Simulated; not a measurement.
# HF/3-21G run of C3H6O2 (methyl acetate)

Aim: the electronic atomisation energy of C3H6O2 (methyl acetate) at HF/3-21G, from 4 runs. 

The calculation is run with an electronic-structure code.

58 further runs of the same task are left out: 58 set aside as unsound or not needed.

**1. The molecule**

C3H6O2: 11 atoms, total charge 0, spin state singlet. As SMILES, `COC(C)=O`. Geometry: relaxed at PBE0-D4/def2-TZVP. This is one conformer, not always the lowest.

Bond lengths: C1–O2 1.423 Å, O2–C3 1.341 Å, C3–C4 1.498 Å, C3–O5 1.201 Å, C1–H6 1.091 Å, C1–H7 1.091 Å, C1–H8 1.088 Å, C4–H9 1.092 Å, C4–H10 1.087 Å, C4–H11 1.092 Å. Some angles: C1–O2–C3 115.2°, O2–C3–C4 111.1°, O2–C3–O5 123.3°, C4–C3–O5 125.6°, O2–C1–H6 110.7°, O2–C1–H7 110.7°, O2–C1–H8 105.9°, C3–C4–H9 109.9°, C3–C4–H10 109.5°, C3–C4–H11 109.9°.

**2. A single-point energy at HF/3-21G**

File molecule.yaml:

```yaml
crystal:
  periodic: [false, false, false]
  atoms:
    - {symbol: C, position_ang: [-1.440600, 0.996700, 0.557900]}
    - {symbol: O, position_ang: [-0.644700, -0.165700, 0.353700]}
    - {symbol: C, position_ang: [0.525400, 0.044800, -0.267200]}
    - {symbol: C, position_ang: [1.284800, -1.235300, -0.432100]}
    - {symbol: O, position_ang: [0.892500, 1.128500, -0.632400]}
    - {symbol: H, position_ang: [-0.908700, 1.724200, 1.172600]}
    - {symbol: H, position_ang: [-1.693000, 1.462600, -0.395700]}
    - {symbol: H, position_ang: [-2.340700, 0.656000, 1.064800]}
    - {symbol: H, position_ang: [1.477000, -1.681300, 0.545500]}
    - {symbol: H, position_ang: [2.223600, -1.037600, -0.942800]}
    - {symbol: H, position_ang: [0.689800, -1.949800, -1.003900]}
basis:
  gaussian: {orbitals: 3-21G.json}
output: {orbitals: {seedname: orbitals}}
hamiltonian: {xc: hf}
accuracy: high
```

The basis set 3-21G is read from a file made from the Basis Set Exchange's data (not shown).

The run is started by

```console
$ dft run molecule.yaml --threads 1 --pin off --max-ram 3480MiB --events-out events.jsonl --progress --plain --runs-dir runs
```

Standard output:

```text
Warning: RAYON_NUM_THREADS=1 ignored (pool sized by the plan → 1); use --threads N
Functional definition: HF
  name "HF"
  exchange = exact_x
  correlation = 0
1341 factors; integrals over basis functions are off by at most 6.4e-9 eV
mean field evaluation 1: about -7216.7008 eV, gradient 3.9e1 eV
mean field evaluation 2: about -7217.1394 eV, gradient 3.9e1 eV
mean field evaluation 4: about -7220.3613 eV, gradient 3.6e0 eV
mean field evaluation 8: about -7220.4200 eV, gradient 4.8e-1 eV
mean field evaluation 16: about -7220.4221 eV, gradient 6.5e-7 eV
mean field -7220.42207034 eV, -265.3456169072 hartree, gradient 1.7e-8 eV, S^2 0.000000; 0 other end points of the search recorded, 0 dependent functions left out
reference -7220.42207034 eV, -265.3456169072 hartree; 20, 20 occupied and 37, 37 virtual orbitals, 1341 factors
Total energy: -7220.42207034 eV, -265.3456169072 hartree
```

It took 0.78 s on 1 thread of Arm Neoverse V1, shared host; peak memory 0.12 GiB.

**3. The C atom**

File run.yaml:

```yaml
crystal:
  periodic: [false, false, false]
  atoms:
    - {symbol: C, position_ang: [0.000000, 0.000000, 0.000000]}
basis:
  gaussian:
    orbitals: 3-21G.json
hamiltonian:
  xc: hf
magnetization:
  spin_polarized: true
  initial_magnetization: 2
accuracy: high
```

The basis set 3-21G is read from a file made from the Basis Set Exchange's data (not shown).

Run the same way, it converges to -37.48107 Eh (log not shown).

**4. The H atom, same level**

File input.yaml:

```yaml
crystal:
  periodic: [false, false, false]
  atoms:
    - symbol: H
      position_ang: [0.000000, 0.000000, 0.000000]
basis:
  gaussian:
    orbitals: 3-21G.json
magnetization:
  spin_polarized: true
  initial_magnetization: 1
hamiltonian:
  xc: hf
accuracy: high
```

The basis set 3-21G is read from a file made from the Basis Set Exchange's data (not shown).

Run the same way, it converges to -0.49620 Eh (log not shown).

**5. The O atom at the same level**

File molecule.yaml:

```yaml
crystal:
  periodic: [false, false, false]
  atoms:
    - {symbol: O, position_ang: [0.000000, 0.000000, 0.000000]}
basis:
  gaussian:
    orbitals: 3-21G.json
magnetization:
  spin_polarized: true
  initial_magnetization: 2
hamiltonian:
  xc: hf
accuracy: high
```

The basis set 3-21G is read from a file made from the Basis Set Exchange's data (not shown).

The run is started by

```console
$ dft run molecule.yaml --threads 1 --pin off --max-ram 3480MiB --events-out events.jsonl --progress --plain --runs-dir runs
```

Standard output:

```text
Warning: RAYON_NUM_THREADS=1 ignored (pool sized by the plan → 1); use --threads N
Functional definition: HF
  name "HF"
  exchange = exact_x
  correlation = 0
42 factors; integrals over basis functions are off by at most 1.4e-9 eV
mean field evaluation 1: about -2024.2447 eV, gradient 5.2e0 eV
mean field evaluation 2: about -2024.2456 eV, gradient 5.2e0 eV
mean field evaluation 4: about -2024.3533 eV, gradient 4.5e-1 eV
mean field evaluation 8: about -2024.3545 eV, gradient 8.4e-7 eV
mean field evaluation 16: about -2024.3543 eV, gradient 2.2e-1 eV
mean field -2024.35454065 eV, -74.3936572123 hartree, gradient 1.5e-8 eV, S^2 2.001100; 0 other end points of the search recorded, 0 dependent functions left out
reference -2024.35454065 eV, -74.3936572123 hartree; 5, 3 occupied and 4, 6 virtual orbitals, 42 factors
Total energy: -2024.35454065 eV, -74.3936572123 hartree
```

It took 0.04 s on 1 thread of Arm Neoverse V1, shared host.

**6. Results**

At HF/3-21G:

| quantity | value |
| --- | --- |
| molecule: total energy | -265.34562 Eh |
| molecule: HOMO energy | -11.90 eV |
| molecule: LUMO energy | 5.19 eV |
| molecule: HOMO–LUMO gap | 17.09 eV |
| C atom: total energy | -37.48107 Eh |
| C atom: ⟨S²⟩ | 2.001 |
| H atom: total energy | -0.49620 Eh |
| H atom: ⟨S²⟩ | 0.750 |
| O atom: total energy | -74.39366 Eh |
| O atom: ⟨S²⟩ | 2.001 |
| electronic atomisation energy | 30.964 eV |

In words: Taking the molecule apart into free atoms costs 30.96 eV (2988 kJ/mol), before zero-point energy and without spin-orbit coupling. Hartree–Fock lacks the correlation of the bonding pairs, which as a rule makes this value much too low; in minimal bases other errors can mask that. The basis has no polarisation functions, which makes bonds too weak.
